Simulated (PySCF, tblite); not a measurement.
# C₂H₄O₃S₂: protonation, part 3 of 3

tblite 0.8.0 and PySCF 2.14.0. Atoms count from 0.

### Step 16. Single point (C₂H₅O₃S₂+, CC(=S)[S@@](=O)(O)=[OH+]): M06-2X/6-31G*

Geometry: GFN2-xTB.

What the job is given:

```
{"job": {"kind": "sp", "xc": "M06-2X", "basis": "6-31G*", "grid": 3}, "charge": 1, "multiplicity": 1}
C     -1.447833     0.118620    -0.679173
C     -0.928535    -0.340549     0.582851
S     -1.316181    -1.066504     1.897905
S      1.036528     0.233377     0.502173
O      1.009355     1.792669     0.180511
O      1.886535    -0.043942     1.604728
O      1.625484    -0.397526    -0.837630
H     -2.491857    -0.179597    -0.791557
H     -1.377696     1.207583    -0.748601
H     -0.861791    -0.284129    -1.508743
H      2.523865    -0.747097    -0.809576
H      1.686639     2.348179     0.584647
```

The program printed:

```text
coarse grid: 50896 points
cycle   1  E = -1100.3744953173  dE =  2.233e+00  |g| = 1.118e+00  |ddm| = 3.706e+00
cycle   2  E = -1099.8068885723  dE =  5.676e-01  |g| = 2.005e+00  |ddm| = 2.701e+00
cycle   3  E = -1100.6418108426  dE = -8.349e-01  |g| = 2.838e-01  |ddm| = 1.872e+00
cycle   4  E = -1100.6582841453  dE = -1.647e-02  |g| = 1.063e-01  |ddm| = 3.539e-01
cycle   5  E = -1100.6609634684  dE = -2.679e-03  |g| = 1.048e-02  |ddm| = 1.117e-01
cycle   6  E = -1100.6610060504  dE = -4.258e-05  |g| = 2.871e-03  |ddm| = 1.756e-02
cycle   7  E = -1100.6610126901  dE = -6.640e-06  |g| = 1.586e-03  |ddm| = 8.771e-03
final grid: 157288 points
cycle   8  E = -1100.6614255323  dE = -6.526e-06  |g| = 1.531e-03  |ddm| = 9.203e-03
cycle   9  E = -1100.6614257246  dE = -1.923e-07  |g| = 1.690e-03  |ddm| = 3.585e-03
cycle  10  E = -1100.6614263657  dE = -6.412e-07  |g| = 4.167e-04  |ddm| = 1.966e-03
cycle  11  E = -1100.6614264086  dE = -4.286e-08  |g| = 1.902e-04  |ddm| = 5.285e-04
cycle  12  E = -1100.6614264209  dE = -1.229e-08  |g| = 8.307e-05  |ddm| = 3.781e-04
cycle  13  E = -1100.6614264233  dE = -2.449e-09  |g| = 3.111e-05  |ddm| = 1.291e-04
converged SCF energy = -1100.6614264233
```

It took 21 s on 1 thread of Intel Xeon at 2.70GHz, shared host.

### Step 17. Single point (C2H4O3S2): M06-2X/6-31G* in methanol

Geometry: GFN2-xTB.

What the job is given:

```
{"job": {"kind": "sp", "xc": "M06-2X", "basis": "6-31G*", "grid": 3, "solvent": "methanol"}, "charge": 0, "multiplicity": 1}
C     -1.404037     0.241323    -0.633878
C     -0.648438    -0.343059     0.477713
S     -1.072295    -1.449700     1.546818
S      1.045608     0.328039     0.541087
O      1.003690     1.708821     0.186704
O      1.748426    -0.082320     1.713729
O      1.669038    -0.504017    -0.705255
H     -2.461721    -0.008342    -0.584254
H     -1.251551     1.321201    -0.628132
H     -0.986300    -0.126010    -1.574224
H      2.368428    -1.080594    -0.392235
```

The program printed:

```text
final grid: 147480 points
cycle   1  E = -1100.3807299172  dE = -1.279e-03  |g| = 3.857e-02  |ddm| = 1.696e-01
cycle   2  E = -1100.3804885365  dE =  2.414e-04  |g| = 5.215e-02  |ddm| = 7.028e-02
cycle   3  E = -1100.3810426011  dE = -5.541e-04  |g| = 4.261e-03  |ddm| = 4.446e-02
cycle   4  E = -1100.3810470181  dE = -4.417e-06  |g| = 2.038e-03  |ddm| = 6.279e-03
cycle   5  E = -1100.3810481568  dE = -1.139e-06  |g| = 6.943e-04  |ddm| = 3.084e-03
cycle   6  E = -1100.3810483307  dE = -1.738e-07  |g| = 1.884e-04  |ddm| = 1.127e-03
cycle   7  E = -1100.3810483526  dE = -2.194e-08  |g| = 7.944e-05  |ddm| = 3.704e-04
cycle   8  E = -1100.3810483652  dE = -1.262e-08  |g| = 4.431e-05  |ddm| = 4.131e-04
cycle   9  E = -1100.3810483684  dE = -3.137e-09  |g| = 1.796e-05  |ddm| = 2.223e-04
converged SCF energy = -1100.3810483684
```

Run time: 19 s. Hardware: 1 thread of Intel Xeon at 2.70GHz, shared host.

### Step 18. Single point (C2H5O3S2+, CC(=S)[S@@](=O)(O)=[OH+]): M06-2X/6-31G* in methanol

Geometry: GFN2-xTB.

What the job is given:

```
{"job": {"kind": "sp", "xc": "M06-2X", "basis": "6-31G*", "grid": 3, "solvent": "methanol"}, "charge": 1, "multiplicity": 1}
C     -1.447833     0.118620    -0.679173
C     -0.928535    -0.340549     0.582851
S     -1.316181    -1.066504     1.897905
S      1.036528     0.233377     0.502173
O      1.009355     1.792669     0.180511
O      1.886535    -0.043942     1.604728
O      1.625484    -0.397526    -0.837630
H     -2.491857    -0.179597    -0.791557
H     -1.377696     1.207583    -0.748601
H     -0.861791    -0.284129    -1.508743
H      2.523865    -0.747097    -0.809576
H      1.686639     2.348179     0.584647
```

The program printed:

```text
final grid: 157288 points
cycle   1  E = -1100.7556409199  dE = -8.391e-04  |g| = 5.327e-02  |ddm| = 1.742e-01
cycle   2  E = -1100.7547332672  dE =  9.077e-04  |g| = 8.223e-02  |ddm| = 1.158e-01
cycle   3  E = -1100.7562836481  dE = -1.550e-03  |g| = 4.447e-03  |ddm| = 7.484e-02
cycle   4  E = -1100.7562885314  dE = -4.883e-06  |g| = 1.840e-03  |ddm| = 6.064e-03
cycle   5  E = -1100.7562894083  dE = -8.769e-07  |g| = 6.393e-04  |ddm| = 2.864e-03
cycle   6  E = -1100.7562895281  dE = -1.198e-07  |g| = 1.874e-04  |ddm| = 1.057e-03
cycle   7  E = -1100.7562895385  dE = -1.046e-08  |g| = 7.672e-05  |ddm| = 3.395e-04
cycle   8  E = -1100.7562895404  dE = -1.842e-09  |g| = 3.012e-05  |ddm| = 1.432e-04
converged SCF energy = -1100.7562895404
```

Run time: 20 s. Hardware: 1 thread of Intel Xeon at 2.70GHz, shared host.

### Step 19. Single point (C2H5O3S2+, CC(=[SH+])S(=O)(=O)O): M06-2X/6-31G*

Geometry: GFN2-xTB.

What the job is given:

```
{"job": {"kind": "sp", "xc": "M06-2X", "basis": "6-31G*", "grid": 3}, "charge": 1, "multiplicity": 1}
C     -1.455380     0.228916    -0.743707
C     -0.818060    -0.232077     0.466007
S     -1.460862    -1.113594     1.683403
S      0.950479     0.229024     0.717783
O      1.158247     1.556194     0.286894
O      1.231233    -0.177412     2.056548
O      1.516860    -0.816337    -0.315872
H     -2.521939     0.012577    -0.792306
H     -1.268981     1.304565    -0.855661
H     -0.955011    -0.213835    -1.614251
H      2.411841    -0.674948    -0.643403
H     -0.297917    -1.077054     2.413527
```

The program printed:

```text
coarse grid: 50896 points
cycle   1  E = -1100.3540036820  dE =  2.603e+00  |g| = 1.179e+00  |ddm| = 3.742e+00
cycle   2  E = -1099.9793552215  dE =  3.746e-01  |g| = 1.861e+00  |ddm| = 2.562e+00
cycle   3  E = -1100.6444903908  dE = -6.651e-01  |g| = 1.806e-01  |ddm| = 1.613e+00
cycle   4  E = -1100.6504129223  dE = -5.923e-03  |g| = 9.196e-02  |ddm| = 2.441e-01
cycle   5  E = -1100.6523201444  dE = -1.907e-03  |g| = 8.278e-03  |ddm| = 8.292e-02
cycle   6  E = -1100.6523360828  dE = -1.594e-05  |g| = 4.074e-03  |ddm| = 1.145e-02
cycle   7  E = -1100.6523395945  dE = -3.512e-06  |g| = 1.574e-03  |ddm| = 5.048e-03
final grid: 157288 points
cycle   8  E = -1100.6529716498  dE = -5.073e-06  |g| = 2.265e-03  |ddm| = 9.387e-03
cycle   9  E = -1100.6529708864  dE =  7.634e-07  |g| = 3.142e-03  |ddm| = 4.286e-03
cycle  10  E = -1100.6529727363  dE = -1.850e-06  |g| = 2.939e-04  |ddm| = 2.490e-03
cycle  11  E = -1100.6529727553  dE = -1.896e-08  |g| = 1.292e-04  |ddm| = 3.989e-04
cycle  12  E = -1100.6529727593  dE = -3.954e-09  |g| = 4.411e-05  |ddm| = 1.474e-04
converged SCF energy = -1100.6529727593
```

Run time: 18 s. Hardware: 1 thread of Intel Xeon at 2.70GHz, shared host.

### Step 20. Single point (C2H5O3S2+, CC(=[SH+])S(=O)(=O)O): M06-2X/6-31G* in methanol

Geometry: GFN2-xTB.

The job, as its differences from that of step 19:

```diff
@@ -1,2 +1,2 @@
-{"job": {"kind": "sp", "xc": "M06-2X", "basis": "6-31G*", "grid": 3}, "charge": 1, "multiplicity": 1}
+{"job": {"kind": "sp", "xc": "M06-2X", "basis": "6-31G*", "grid": 3, "solvent": "methanol"}, "charge": 1, "multiplicity": 1}
 C     -1.455380     0.228916    -0.743707
```

The program printed:

```text
final grid: 157288 points
cycle   1  E = -1100.7538501109  dE = -1.378e-03  |g| = 5.014e-02  |ddm| = 1.838e-01
cycle   2  E = -1100.7535083519  dE =  3.418e-04  |g| = 6.623e-02  |ddm| = 8.637e-02
cycle   3  E = -1100.7543429399  dE = -8.346e-04  |g| = 4.735e-03  |ddm| = 5.284e-02
cycle   4  E = -1100.7543484323  dE = -5.492e-06  |g| = 2.300e-03  |ddm| = 7.210e-03
cycle   5  E = -1100.7543498294  dE = -1.397e-06  |g| = 5.894e-04  |ddm| = 3.196e-03
cycle   6  E = -1100.7543499546  dE = -1.252e-07  |g| = 2.169e-04  |ddm| = 1.052e-03
cycle   7  E = -1100.7543499686  dE = -1.397e-08  |g| = 7.242e-05  |ddm| = 2.762e-04
cycle   8  E = -1100.7543499705  dE = -1.966e-09  |g| = 2.985e-05  |ddm| = 1.208e-04
converged SCF energy = -1100.7543499705
```

Run time: 18 s. Hardware: 1 thread of Intel Xeon at 2.70GHz, shared host.

### Step 21. Protonation: M06-2X/6-31G*

This step combines the energies above: geometries from GFN2-xTB, zero-point and thermal terms from GFN2-xTB.

What the job is given:

```
{"job": {"kind": "pa", "level": {"xc": "M06-2X", "basis": "6-31G*", "grid": 3, "solvents": ["methanol"]}}, "charge": 0, "multiplicity": 1}
C     -1.404037     0.241323    -0.633878
C     -0.648438    -0.343059     0.477713
S     -1.072295    -1.449700     1.546818
S      1.045608     0.328039     0.541087
O      1.003690     1.708821     0.186704
O      1.748426    -0.082320     1.713729
O      1.669038    -0.504017    -0.705255
H     -2.461721    -0.008342    -0.584254
H     -1.251551     1.321201    -0.628132
H     -0.986300    -0.126010    -1.574224
H      2.368428    -1.080594    -0.392235
```

Output (the driver's rows laid out field by field):

```text
protonation site by site, M06-2X/6-31G* // GFN2-xTB

row 1
  formula                 C2H5O3S2
  charge                  1
  multiplicity            1
  smiles                  CC(=S)[S@@](=O)(O)=[OH+]
  kept                    yes
  pieces                  1
  point_group             C1
  atom                    4
  element                 O
  electronic              777.51
  enthalpy                760.68
  free_energy             736.39
  solution                methanol 944.08
  share_gas               1.0
  share_solution          methanol 0.9776

row 2
  formula                 C2H5O3S2
  charge                  1
  multiplicity            1
  smiles                  CC(=[SH+])S(=O)(=O)O
  kept                    yes
  pieces                  1
  point_group             C1
  atom                    2
  element                 S
  electronic              755.31
  enthalpy                741.82
  free_energy             709.93
  solution                methanol 934.72
  share_gas               2.314e-05
  share_solution          methanol 0.02241
```

Run time: 1.9 min. Hardware: 1 thread of Intel Xeon at 2.70GHz, shared host.

Energy given off on adding a proton (kJ/mol, gas phase, 298 K for the thermal columns):

```csv
site,product,electronic,enthalpy,free energy
O4,CC(=S)[S@@](=O)(O)=[OH+],777.5,760.7,736.4
S2,CC(=[SH+])S(=O)(=O)O,755.3,741.8,709.9
```

Free energies in a continuum (kJ/mol, same sign; the bare proton is left unsolvated, so these are no solution acidities or basicities): methanol: O4 944.1, S2 934.7.

### Step 22. What came out

This closing draws on all 3 parts.

```
                                    quantity                 value
   strongest single infrared mode (GFN2-xTB)  713 cm⁻¹, 391 km/mol
                zero-point energy (GFN2-xTB)         40.8 kcal/mol
proton affinity (−ΔH), O4 (M06-2X/def2-TZVP)          749.0 kJ/mol
proton affinity (−ΔH), S2 (M06-2X/def2-TZVP)          759.7 kJ/mol
   proton affinity (−ΔH), O4 (M06-2X/6-31G*)          760.7 kJ/mol
   proton affinity (−ΔH), S2 (M06-2X/6-31G*)          741.8 kJ/mol
```

**Reading.** All 27 modes are real, so the xTB geometry is a minimum. The strongest single mode, at 713 cm⁻¹, moves mainly O6 and S3. Unscaled tight-binding wavenumbers are off by several per cent, some by more. Its intensities can rank the bands wrongly. At M06-2X/def2-TZVP the proton affinity (−ΔH) runs from 749.0 kJ/mol (O4) to 759.7 kJ/mol (S2). At M06-2X/6-31G* the proton affinity (−ΔH) runs from 741.8 kJ/mol (S2) to 760.7 kJ/mol (O4).
